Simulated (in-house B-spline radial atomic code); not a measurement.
# Mc²⁺: ionisation energy by several methods

An exercise on one series of results from a longer session: the logs are not shown, and one member is left open.

The numbers are computed with in-house B-spline radial atomic code version 1 (scalar-relativistic (X2C), several functionals, spin-polarised; spherical all-electron atom at the radial basis limit), except any that are marked as measured or tabulated.

## Starting point

* element: moscovium (Z = 115)
* charge: +2
* electrons: 113
* configuration: [Rn] 5f14 6d10 7s2 7p1
* nucleus: Fermi, rms radius 6.104 fm

The outer shells:

[Rn] 5f14 6d10 7s2 7p1
```
[Rn] core
5f [↑↓][↑↓][↑↓][↑↓][↑↓][↑↓][↑↓]
6d [↑↓][↑↓][↑↓][↑↓][↑↓]
7s [↑↓]
7p [↑ ][  ][  ]
```

Where spins are not typed, each open shell is filled with up spins first.

The configuration is taken from the isoelectronic series, and need not be the lowest at this charge.

The first run:

Input settings:

```ini
Z = 115
electrons = 113.0
configuration = [Rn] 5f14 6d10 7s2 7p1
hamiltonian = x2c
method = revtpss,revtpss
spin_polarised = True
nucleus = fermi
rms_radius = 6.103572572549927
mass_number = 290
atomic_mass = 290.196235
speed_of_light = 137.035999084
```

Among the steps run: revTPSS, a meta-GGA; SCAN, a meta-GGA; exchange-only LDA; Hartree-Fock; BP86, a GGA; RPBE, a GGA.

One table of the session follows, with a row left open; its other results are not shown here.

| method | ΔSCF (eV) |
| --- | --- |
| exchange-only LDA | 21.533 |
| BP86 | 22.386 |
| RPBE | 22.164 |
| revTPSS | 21.983 |
| SCAN | 22.428 |
| Hartree-Fock | ? |

Q: Estimate the row for Hartree-Fock from the others.

The run gave: ΔSCF (eV): 21.555. In the column «ΔSCF (eV)» it lies between exchange-only LDA (21.533) and revTPSS (21.983).

To keep in mind: Relativistic terms that a run leaves out are large in so heavy an atom.

Time and hardware: 6 timed runs behind this took 0.71 to 1.4 s of wall time each (median 1 s), on one thread (processor not recorded).
